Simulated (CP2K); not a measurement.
# BH3O3 (boric acid): GFN1-xTB

What is the vertical singlet–triplet gap of BH3O3 (boric acid) at GFN1-xTB? 

The results are computed with CP2K 2026.2.

2 further runs of the same task are left out: 1 that didn't finish, 1 set aside as unsound or not needed.

## Step 1: The system as given

BH3O3: 7 atoms, total charge 0, spin state singlet. As SMILES, `OB(O)O`. The shape is that of a PBE0-D4/def2-TZVP optimisation. This is a higher conformer, about 20 kJ/mol above the lowest found by a separate search.

Bond lengths: O1–B2 1.367 Å, B2–O3 1.360 Å, B2–O4 1.376 Å, O1–H5 0.957 Å, O3–H6 0.959 Å, O4–H7 0.957 Å. Angles: O1–B2–O3 116.5°, O1–B2–O4 125.2°, O3–B2–O4 118.3°, B2–O1–H5 115.3°, B2–O3–H6 111.6°, B2–O4–H7 115.8°.

## Step 2: A single-point energy at GFN1-xTB

Input file calc.inp:

```
&FORCE_EVAL
    METHOD QUICKSTEP
    &DFT
        &QS
            METHOD XTB
            EPS_DEFAULT 1.0E-10
            &XTB
                GFN_TYPE 1
                CHECK_ATOMIC_CHARGES F
            &END XTB
        &END QS
        &POISSON
            PERIODIC NONE
            POISSON_SOLVER ANALYTIC
        &END POISSON
        &SCF
            SCF_GUESS ATOMIC
            EPS_SCF 1.0E-06
            MAX_SCF 40
            &OT
                MINIMIZER CG
                PRECONDITIONER FULL_ALL
            &END OT
            &OUTER_SCF
                EPS_SCF 1.0E-06
                MAX_SCF 5
            &END OUTER_SCF
        &END SCF
        &PRINT
            &MOMENTS
                PERIODIC F
                REFERENCE COM
                MAX_MOMENT 1
            &END MOMENTS
            &MO_CUBES
                NLUMO 5
                NHOMO -1
                WRITE_CUBE F
            &END MO_CUBES
            &HIRSHFELD OFF
            &END HIRSHFELD
        &END PRINT
    &END DFT
    &SUBSYS
        &CELL
            ABC 18.7 18.1 19.1
            PERIODIC NONE
        &END CELL
        &COORD
            UNIT bohr
            O     -2.0970291     1.5166942     0.6083028
            B     -0.0230547    -0.0128501     0.4321804
            O      0.9471307    -0.8868485     2.6458055
            O      1.1351585    -0.7205526    -1.7865471
            H     -2.7540869     2.1138476    -0.9665949
            H      2.3939051    -1.9430164     2.3706614
            H      0.3977873    -0.0674632    -3.3038082
        &END COORD
        &TOPOLOGY
            &CENTER_COORDINATES
            &END CENTER_COORDINATES
        &END TOPOLOGY
    &END SUBSYS
&END FORCE_EVAL
&GLOBAL
    PROJECT_NAME calc
    RUN_TYPE ENERGY
    PRINT_LEVEL MEDIUM
&END GLOBAL
```

Command:

```console
OMP_NUM_THREADS=1 cp2k.psmp calc.inp > calc.out
```

Log (excerpt; [...] marks lines left out):

```text
CP2K| version string:                                       CP2K version 2026.2
[...]
 GLOBAL| Method name                                                        CP2K
[...]
 GLOBAL| Run type                                                         ENERGY
[...]
                             - Atoms:                                          7
[...]
                             - Spherical basis functions:                     22
[...]
 Number of electrons:                                                         24
[...]
     1 OT CG       0.15E+00    0.0     0.21323580       -16.9644898667 -1.70E+01
[...]
    19 OT CG       0.67E-01    0.0     0.00000058       -17.2643071114 -1.13E-11
  *** SCF run converged in    19 steps ***
[...]
 TB_DIPOLE| Moment [Debye]          0.03751698       0.16211476      -2.74655360
 TB_DIPOLE| Derivative [a.u.]       0.00000000       0.00000000       0.00000000
[...]
 ENERGY| Total FORCE_EVAL ( QS ) energy [hartree]            -17.264307111369394
[...]
```

Wall time 0.52 s (1 thread of Arm Neoverse V1, shared host).

## Step 3: The triplet, same level

Input file qs.inp:

```
&FORCE_EVAL
 METHOD QS
 &DFT
  CHARGE 0
  MULTIPLICITY 3
  UKS T
  &QS
   METHOD XTB
   EPS_DEFAULT 1.0E-10
   &XTB
    GFN_TYPE 1
    CHECK_ATOMIC_CHARGES F
   &END XTB
  &END QS
  &POISSON
   PERIODIC NONE
   POISSON_SOLVER ANALYTIC
  &END POISSON
  &SCF
   SCF_GUESS ATOMIC
   EPS_SCF 1.0E-06
   MAX_SCF 40
   &OT ON
    MINIMIZER CG
    PRECONDITIONER FULL_ALL
   &END OT
   &OUTER_SCF
    EPS_SCF 1.0E-06
    MAX_SCF 5
   &END OUTER_SCF
  &END SCF
  &PRINT
   &MOMENTS
    PERIODIC F
    REFERENCE COM
    MAX_MOMENT 1
   &END MOMENTS
   &MO_CUBES
    NLUMO 5
    NHOMO -1
    WRITE_CUBE F
   &END MO_CUBES
   &HIRSHFELD OFF
   &END HIRSHFELD
  &END PRINT
 &END DFT
 &SUBSYS
  &CELL
   ABC [angstrom] 18.7 18.1 19.1
   PERIODIC NONE
  &END CELL
  &COORD
   UNIT bohr
   O     -2.0970291     1.5166942     0.6083028
   B     -0.0230547    -0.0128501     0.4321804
   O      0.9471307    -0.8868485     2.6458055
   O      1.1351585    -0.7205526    -1.7865471
   H     -2.7540869     2.1138476    -0.9665949
   H      2.3939051    -1.9430164     2.3706614
   H      0.3977873    -0.0674632    -3.3038082
  &END COORD
  &TOPOLOGY
   &CENTER_COORDINATES
   &END CENTER_COORDINATES
  &END TOPOLOGY
 &END SUBSYS
&END FORCE_EVAL

&GLOBAL
 PROJECT_NAME qs
 RUN_TYPE ENERGY
 PRINT_LEVEL MEDIUM
&END GLOBAL
```

Command:

```console
OMP_NUM_THREADS=1 cp2k.psmp -i qs.inp > qs.out 2>&1
```

Log (excerpt; [...] marks lines left out):

```text
CP2K| version string:                                       CP2K version 2026.2
[...]
 GLOBAL| Method name                                                        CP2K
[...]
 GLOBAL| Run type                                                         ENERGY
[...]
                             - Atoms:                                          7
[...]
                             - Spherical basis functions:                     22
[...]
 Number of electrons:                                                         13
[...]
     1 OT CG       0.15E+00    0.0     0.10125966       -16.6107552797 -1.66E+01
[...]
    23 OT CG       0.36E+00    0.0     0.00000047       -16.8722478396 -1.01E-10
  *** SCF run converged in    23 steps ***
[...]
 TB_DIPOLE| Moment [Debye]          0.56798988      -0.33711243      -1.22830521
 TB_DIPOLE| Derivative [a.u.]       0.00000000       0.00000000       0.00000000
[...]
 ENERGY| Total FORCE_EVAL ( QS ) energy [hartree]            -16.872247839637730
[...]
```

Wall time 1.7 s (1 thread of Arm Neoverse V1, shared host).

## Step 4: Results

At GFN1-xTB:

| quantity | value |
| --- | --- |
| singlet: total energy | -17.26431 Eh |
| singlet: dipole moment (from atomic charges alone) | 2.75 D |
| singlet: HOMO energy | -13.68 eV |
| singlet: dispersion energy | -3.28 kJ/mol |
| triplet: total energy | -16.87225 Eh |
| triplet: dipole moment (from atomic charges alone) | 1.39 D |
| triplet: HOMO energy (highest over α and β) | -3.57 eV |
| triplet: dispersion energy | -3.28 kJ/mol |
| vertical energy of the triplet above the singlet | 10.668 eV |

The method runs without spin polarisation, so open shells lack the exchange term that lowers high spin: such gaps come out too high and can have the wrong sign. At this shape the triplet lies 10.67 eV (246 kcal/mol) above the singlet. The dipole (singlet) comes from point charges on the atoms alone, without atomic dipoles, so it is partial. The dipole (triplet) comes from point charges on the atoms alone, without atomic dipoles, so it is partial.
